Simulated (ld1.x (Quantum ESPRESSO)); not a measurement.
# Zinc: generating and testing a PAW potential, part 2 of 2

Do these settings give a usable potential? It is generated, then checked for transferability, scattering, ghosts and hardness.

ld1.x (Quantum ESPRESSO) 7.5; PBEsol, scalar-relativistic. The steps go on from the part before.

## Step 3: Transferability test

File Zn.test.in:

```
 &input
   title='Zn', zed=30., rel=1, dft='PBESOL', iswitch=2,
   config='[Ar] 3d10 4s2 4p0'
 /
 &test
   file_pseudo='Zn.UPF', nconf=8,
   configts(1)='3p6 3d10 4s2 4p0',
   configts(2)='3p6 3d10 4s1 4p0',
   configts(3)='3p6 3d10 4s0 4p0',
   configts(4)='3p6 3d9 4s0 4p0',
   configts(5)='3p6 3d10 4s0 4p2',
   configts(6)='3p6 3d10 4s1 4p1',
   configts(7)='3p6 3d10 4s1.5 4p0',
   configts(8)='3p6 3d9 4s2 4p0'
 /
```

Run with:

```console
$ ld1.x < Zn.test.in > Zn.test.out
```

Zn.test.out, the pseudopotential blocks:

```text
     ---------------------- Testing the pseudopotential ----------------------

     Zn
     scalar relativistic calculation

     atomic number is 30.00   valence charge is 18.00
     dft =SLA  PW   PSX  PSC   lsd =0 sic =0 latt =0  beta=0.20 tr2=1.0E-14
     mesh =1201 r(mesh) =  99.36527 xmin = -7.00 dx = 0.01250

     n l     nl             e AE (Ry)        e PS (Ry)    De AE-PS (Ry)
     2 1     3P   1( 6.00)       -6.11918       -6.11919        0.00001
     3 2     3D   1(10.00)       -0.74737       -0.74738        0.00002
     1 0     4S   1( 2.00)       -0.44082       -0.44082        0.00000
     3 1     4P   1( 0.00)       -0.07904       -0.07903       -0.00000

     eps = 3.7E-16  iter =  6

     Etot =   -3589.203378 Ry,   -1794.601689 Ha,  -48833.599715 eV
     Etotps =  -449.187319 Ry,    -224.593659 Ha,   -6111.504815 eV

     Ekin =     427.002453 Ry,     213.501226 Ha,    5809.664333 eV
     Encl =   -1052.228771 Ry,    -526.114386 Ha,  -14316.301755 eV
     Ehrt =     316.175579 Ry,     158.087790 Ha,    4301.787906 eV
     Ecxc =    -140.136580 Ry,     -70.068290 Ha,   -1906.655299 eV
     (Ecc =     -50.087038 Ry,     -25.043519 Ha,    -681.468867 eV)

     ---------------------- End of pseudopotential test ----------------------

     ---------------------- Testing the pseudopotential ----------------------

     Zn
     scalar relativistic calculation

     atomic number is 30.00   valence charge is 18.00
     dft =SLA  PW   PSX  PSC   lsd =0 sic =0 latt =0  beta=0.20 tr2=1.0E-14
     mesh =1201 r(mesh) =  99.36527 xmin = -7.00 dx = 0.01250

     n l     nl             e AE (Ry)        e PS (Ry)    De AE-PS (Ry)
     2 1     3P   1( 6.00)       -6.83114       -6.83094       -0.00020
     3 2     3D   1(10.00)       -1.45468       -1.45451       -0.00018
     1 0     4S   1( 1.00)       -1.02785       -1.02800        0.00014
     3 1     4P   1( 0.00)       -0.56657       -0.56666        0.00009

     eps = 7.8E-15  iter = 14

     Etot =   -3588.475779 Ry,   -1794.237890 Ha,  -48823.700231 eV
     Etotps =  -448.459542 Ry,    -224.229771 Ha,   -6101.602903 eV
     dEtot_ae =       0.727599 Ry
     dEtot_ps =       0.727777 Ry,   Delta E=      -0.000178 Ry

     Ekin =     426.342136 Ry,     213.171068 Ha,    5800.680262 eV
     Encl =   -1038.903072 Ry,    -519.451536 Ha,  -14134.996389 eV
     Ehrt =     303.821425 Ry,     151.910713 Ha,    4133.701074 eV
     Ecxc =    -139.720030 Ry,     -69.860015 Ha,   -1900.987850 eV
     (Ecc =     -50.087038 Ry,     -25.043519 Ha,    -681.468867 eV)

     ---------------------- End of pseudopotential test ----------------------

     ---------------------- Testing the pseudopotential ----------------------

     Zn
     scalar relativistic calculation

     atomic number is 30.00   valence charge is 18.00
     dft =SLA  PW   PSX  PSC   lsd =0 sic =0 latt =0  beta=0.20 tr2=1.0E-14
     mesh =1201 r(mesh) =  99.36527 xmin = -7.00 dx = 0.01250

     n l     nl             e AE (Ry)        e PS (Ry)    De AE-PS (Ry)
     2 1     3P   1( 6.00)       -7.65251       -7.65165       -0.00086
     3 2     3D   1(10.00)       -2.26633       -2.26566       -0.00067
     1 0     4S   1( 0.00)       -1.67795       -1.67795       -0.00000
     3 1     4P   1( 0.00)       -1.13417       -1.13434        0.00017

     eps = 1.8E-15  iter = 12

     Etot =   -3587.127202 Ry,   -1793.563601 Ha,  -48805.351898 eV
     Etotps =  -447.110661 Ry,    -223.555330 Ha,   -6083.250441 eV
     dEtot_ae =       2.076176 Ry
     dEtot_ps =       2.076658 Ry,   Delta E=      -0.000482 Ry

     Ekin =     425.058928 Ry,     212.529464 Ha,    5783.221338 eV
     Encl =   -1023.207411 Ry,    -511.603705 Ha,  -13921.446033 eV
     Ehrt =     290.324256 Ry,     145.162128 Ha,    3950.062729 eV
     Ecxc =    -139.286434 Ry,     -69.643217 Ha,   -1895.088475 eV
     (Ecc =     -50.087038 Ry,     -25.043519 Ha,    -681.468867 eV)

     ---------------------- End of pseudopotential test ----------------------

     ---------------------- Testing the pseudopotential ----------------------

     Zn
     scalar relativistic calculation

     atomic number is 30.00   valence charge is 18.00
     dft =SLA  PW   PSX  PSC   lsd =0 sic =0 latt =0  beta=0.20 tr2=1.0E-14
     mesh =1201 r(mesh) =  99.36527 xmin = -7.00 dx = 0.01250

     n l     nl             e AE (Ry)        e PS (Ry)    De AE-PS (Ry)
     2 1     3P   1( 6.00)       -9.17772       -9.17886        0.00114
     3 2     3D   1( 9.00)       -3.72556       -3.72684        0.00128
     1 0     4S   1( 0.00)       -2.59338       -2.59314       -0.00024
     3 1     4P   1( 0.00)       -1.93722       -1.93794        0.00072

     eps = 2.6E-17  iter = 10

     Etot =   -3584.149866 Ry,   -1792.074933 Ha,  -48764.843178 eV
     Etotps =  -444.132942 Ry,    -222.066471 Ha,   -6042.736520 eV
     dEtot_ae =       5.053512 Ry
     dEtot_ps =       5.054376 Ry,   Delta E=      -0.000864 Ry

     Ekin =     422.652899 Ry,     211.326450 Ha,    5750.485646 eV
     Encl =    -995.760927 Ry,    -497.880464 Ha,  -13548.017601 eV
     Ehrt =     266.885656 Ry,     133.442828 Ha,    3631.164341 eV
     Ecxc =    -137.910571 Ry,     -68.955285 Ha,   -1876.368906 eV
     (Ecc =     -50.087038 Ry,     -25.043519 Ha,    -681.468867 eV)

     ---------------------- End of pseudopotential test ----------------------

     ---------------------- Testing the pseudopotential ----------------------

     Zn
     scalar relativistic calculation

     atomic number is 30.00   valence charge is 18.00
     dft =SLA  PW   PSX  PSC   lsd =0 sic =0 latt =0  beta=0.20 tr2=1.0E-14
     mesh =1201 r(mesh) =  99.36527 xmin = -7.00 dx = 0.01250

     n l     nl             e AE (Ry)        e PS (Ry)    De AE-PS (Ry)
     2 1     3P   1( 6.00)       -6.42258       -6.42182       -0.00076
     3 2     3D   1(10.00)       -1.04286       -1.04230       -0.00056
     1 0     4S   1( 0.00)       -0.62447       -0.62450        0.00003
     3 1     4P   1( 2.00)       -0.21070       -0.21071        0.00001

     eps = 8.8E-16  iter = 10

     Etot =   -3588.424042 Ry,   -1794.212021 Ha,  -48822.996307 eV
     Etotps =  -448.407752 Ry,    -224.203876 Ha,   -6100.898262 eV
     dEtot_ae =       0.779336 Ry
     dEtot_ps =       0.779567 Ry,   Delta E=      -0.000231 Ry

     Ekin =     426.403515 Ry,     213.201757 Ha,    5801.515365 eV
     Encl =   -1045.917778 Ry,    -522.958889 Ha,  -14230.436319 eV
     Ehrt =     311.009647 Ry,     155.504823 Ha,    4231.501813 eV
     Ecxc =    -139.903135 Ry,     -69.951568 Ha,   -1903.479122 eV
     (Ecc =     -50.087038 Ry,     -25.043519 Ha,    -681.468867 eV)

     ---------------------- End of pseudopotential test ----------------------

     ---------------------- Testing the pseudopotential ----------------------

     Zn
     scalar relativistic calculation

     atomic number is 30.00   valence charge is 18.00
     dft =SLA  PW   PSX  PSC   lsd =0 sic =0 latt =0  beta=0.20 tr2=1.0E-14
     mesh =1201 r(mesh) =  99.36527 xmin = -7.00 dx = 0.01250

     n l     nl             e AE (Ry)        e PS (Ry)    De AE-PS (Ry)
     2 1     3P   1( 6.00)       -6.28402       -6.28375       -0.00027
     3 2     3D   1(10.00)       -0.90851       -0.90831       -0.00020
     1 0     4S   1( 1.00)       -0.54469       -0.54475        0.00006
     3 1     4P   1( 1.00)       -0.15388       -0.15390        0.00001

     eps = 2.6E-15  iter = 13

     Etot =   -3588.826618 Ry,   -1794.413309 Ha,  -48828.473630 eV
     Etotps =  -448.810462 Ry,    -224.405231 Ha,   -6106.377422 eV
     dEtot_ae =       0.376760 Ry
     dEtot_ps =       0.376856 Ry,   Delta E=      -0.000096 Ry

     Ekin =     426.713021 Ry,     213.356510 Ha,    5805.726414 eV
     Encl =   -1048.860465 Ry,    -524.430232 Ha,  -14270.473615 eV
     Ehrt =     313.338144 Ry,     156.669072 Ha,    4263.182630 eV
     Ecxc =    -140.001162 Ry,     -70.000581 Ha,   -1904.812851 eV
     (Ecc =     -50.087038 Ry,     -25.043519 Ha,    -681.468867 eV)

     ---------------------- End of pseudopotential test ----------------------

     ---------------------- Testing the pseudopotential ----------------------

     Zn
     scalar relativistic calculation

     atomic number is 30.00   valence charge is 18.00
     dft =SLA  PW   PSX  PSC   lsd =0 sic =0 latt =0  beta=0.20 tr2=1.0E-14
     mesh =1201 r(mesh) =  99.36527 xmin = -7.00 dx = 0.01250

     n l     nl             e AE (Ry)        e PS (Ry)    De AE-PS (Ry)
     2 1     3P   1( 6.00)       -6.45945       -6.45938       -0.00007
     3 2     3D   1(10.00)       -1.08586       -1.08579       -0.00007
     1 0     4S   1( 1.50)       -0.72436       -0.72443        0.00007
     3 1     4P   1( 0.00)       -0.30877       -0.30879        0.00002

     eps = 2.3E-15  iter = 13

     Etot =   -3588.913068 Ry,   -1794.456534 Ha,  -48829.649846 eV
     Etotps =  -448.896959 Ry,    -224.448479 Ha,   -6107.554263 eV
     dEtot_ae =       0.290310 Ry
     dEtot_ps =       0.290360 Ry,   Delta E=      -0.000050 Ry

     Ekin =     426.744393 Ry,     213.372197 Ha,    5806.153254 eV
     Encl =   -1045.895300 Ry,    -522.947650 Ha,  -14230.130495 eV
     Ehrt =     310.187954 Ry,     155.093977 Ha,    4220.322113 eV
     Ecxc =    -139.934005 Ry,     -69.967003 Ha,   -1903.899135 eV
     (Ecc =     -50.087038 Ry,     -25.043519 Ha,    -681.468867 eV)

     ---------------------- End of pseudopotential test ----------------------

     ---------------------- Testing the pseudopotential ----------------------

     Zn
     scalar relativistic calculation

     atomic number is 30.00   valence charge is 18.00
     dft =SLA  PW   PSX  PSC   lsd =0 sic =0 latt =0  beta=0.20 tr2=1.0E-14
     mesh =1201 r(mesh) =  99.36527 xmin = -7.00 dx = 0.01250

     n l     nl             e AE (Ry)        e PS (Ry)    De AE-PS (Ry)
     2 1     3P   1( 6.00)       -7.36605       -7.36590       -0.00014
     3 2     3D   1( 9.00)       -1.93657       -1.93664        0.00008
     1 0     4S   1( 2.00)       -1.17029       -1.17027       -0.00002
     3 1     4P   1( 0.00)       -0.65881       -0.65880       -0.00001

     eps = 3.0E-15  iter = 14

     Etot =   -3587.885309 Ry,   -1793.942655 Ha,  -48815.666476 eV
     Etotps =  -447.869065 Ry,    -223.934533 Ha,   -6093.569064 eV
     dEtot_ae =       1.318069 Ry
     dEtot_ps =       1.318253 Ry,   Delta E=      -0.000185 Ry

     Ekin =     426.233134 Ry,     213.116567 Ha,    5799.197215 eV
     Encl =   -1030.723861 Ry,    -515.361931 Ha,  -14023.712552 eV
     Ehrt =     295.614712 Ry,     147.807356 Ha,    4022.043060 eV
     Ecxc =    -138.993050 Ry,     -69.496525 Ha,   -1891.096786 eV
     (Ecc =     -50.087038 Ry,     -25.043519 Ha,    -681.468867 eV)

     ---------------------- End of pseudopotential test ----------------------
```

Excitation and ionisation energies from 3p6 3d10 4s2 4p0, with the error of the potential.

| valence configuration | charge | ΔE all-electron (eV) | error AE − PS (meV) |
| --- | --- | --- | --- |
| 3p6 3d10 4s1 4p0 | +1 | 9.899 | -2.4 |
| 3p6 3d10 4s0 4p0 | +2 | 28.248 | -6.6 |
| 3p6 3d9 4s0 4p0 | +3 | 68.757 | -12 |
| 3p6 3d10 4s0 4p2 | 0 | 10.603 | -3.1 |
| 3p6 3d10 4s1 4p1 | 0 | 5.126 | -1.3 |
| 3p6 3d10 4s1.5 4p0 | +0.5 | 3.950 | -0.7 |
| 3p6 3d9 4s2 4p0 | +1 | 17.933 | -2.5 |

## Step 4: Scattering by logarithmic derivatives

Taken from the files of the generation run. The phase is arctan(r·u′/u) with u = r·R, unwrapped, with energies in Ry. A pole is an energy at which the radial function vanishes at the test radius. The pseudo phase is shifted by a multiple of π to meet the all-electron one at the reference energy. Levels narrower than the energy grid can be missing from the poles. Left out: s, p, where the overlap operator is not positive , so their phases aren't trusted. The last column is the largest difference on the grid between −1 and +1 Ry.

| channel | radius (bohr) | reference (Ry) | poles AE | poles PS | window around the reference with phases within 0.05 rad (Ry) | largest difference near zero (rad) |
| --- | --- | --- | --- | --- | --- | --- |
| d | 2.41 | -0.75 | -0.65, 4.73 | -0.65, 4.73 | the whole range | 0.001 |

Phases (rad) along the scan:

| E (Ry) | d AE | d PS |
| --- | --- | --- |
| -8.00 | 1.427 | 1.427 |
| -7.52 | 1.423 | 1.423 |
| -7.04 | 1.418 | 1.418 |
| -6.56 | 1.413 | 1.413 |
| -6.08 | 1.407 | 1.407 |
| -5.60 | 1.400 | 1.400 |
| -5.12 | 1.393 | 1.393 |
| -4.64 | 1.385 | 1.385 |
| -4.16 | 1.375 | 1.375 |
| -3.68 | 1.363 | 1.363 |
| -3.20 | 1.349 | 1.349 |
| -2.72 | 1.331 | 1.331 |
| -2.24 | 1.308 | 1.308 |
| -1.76 | 1.272 | 1.272 |
| -1.28 | 1.196 | 1.196 |
| -0.80 | -0.369 | -0.369 |
| -0.32 | -1.817 | -1.817 |
| 0.16 | -1.934 | -1.934 |
| 0.64 | -2.063 | -2.063 |
| 1.12 | -2.292 | -2.292 |
| 1.60 | -2.823 | -2.824 |
| 2.08 | -3.712 | -3.713 |
| 2.56 | -4.228 | -4.229 |
| 3.04 | -4.448 | -4.449 |
| 3.52 | -4.564 | -4.564 |
| 4.00 | -4.636 | -4.637 |
| 4.48 | -4.689 | -4.689 |
| 4.96 | -4.732 | -4.732 |

## Step 5: Cutoff and ghost test in a Bessel basis

A separate test, outside the generator: the pseudo-atom's Hamiltonian at the reference potential is diagonalised in spherical Bessel functions j_l(qr) that vanish at 20 bohr, with q² up to the cutoff.

No cutoffs are read. The overlap operator is not positive in s, p (lowest eigenvalue -0.538), so the test is not defined there. The ghost test is not conclusive.

## Step 6: Summary of results

What follows sums up all 2 parts.

| quantity | value |
| --- | --- |
| cutoffs | not determined |
| bound ghosts | not determined |
| largest test error (AE − PS) | -12 meV, for 3p6 3d9 4s0 4p0 |
| largest phase difference near zero energy, channels read | 0.001 rad |
| lowest eigenvalue of the overlap (Bessel basis) | -0.538 (p) |
| density cutoff estimated by the generator | 779 Ry |

In words: The overlap operator is not positive definite in s, p, so a plane-wave run would break down once the basis is large enough. The worst unpolarised test, 3p6 3d9 4s0 4p0, is off by 12 meV on 68.8 eV; by total energies transferability rates as good. No cutoffs are read. Ghosts could not be judged. Near zero energy the phases of the channels with partial waves that could be evaluated agree within 0.001 rad. All of this concerns the isolated atom, not yet a solid.

The calculation behind this took 2 s of wall time on one thread of Arm Neoverse V1. The machine was shared, so the time is rough.
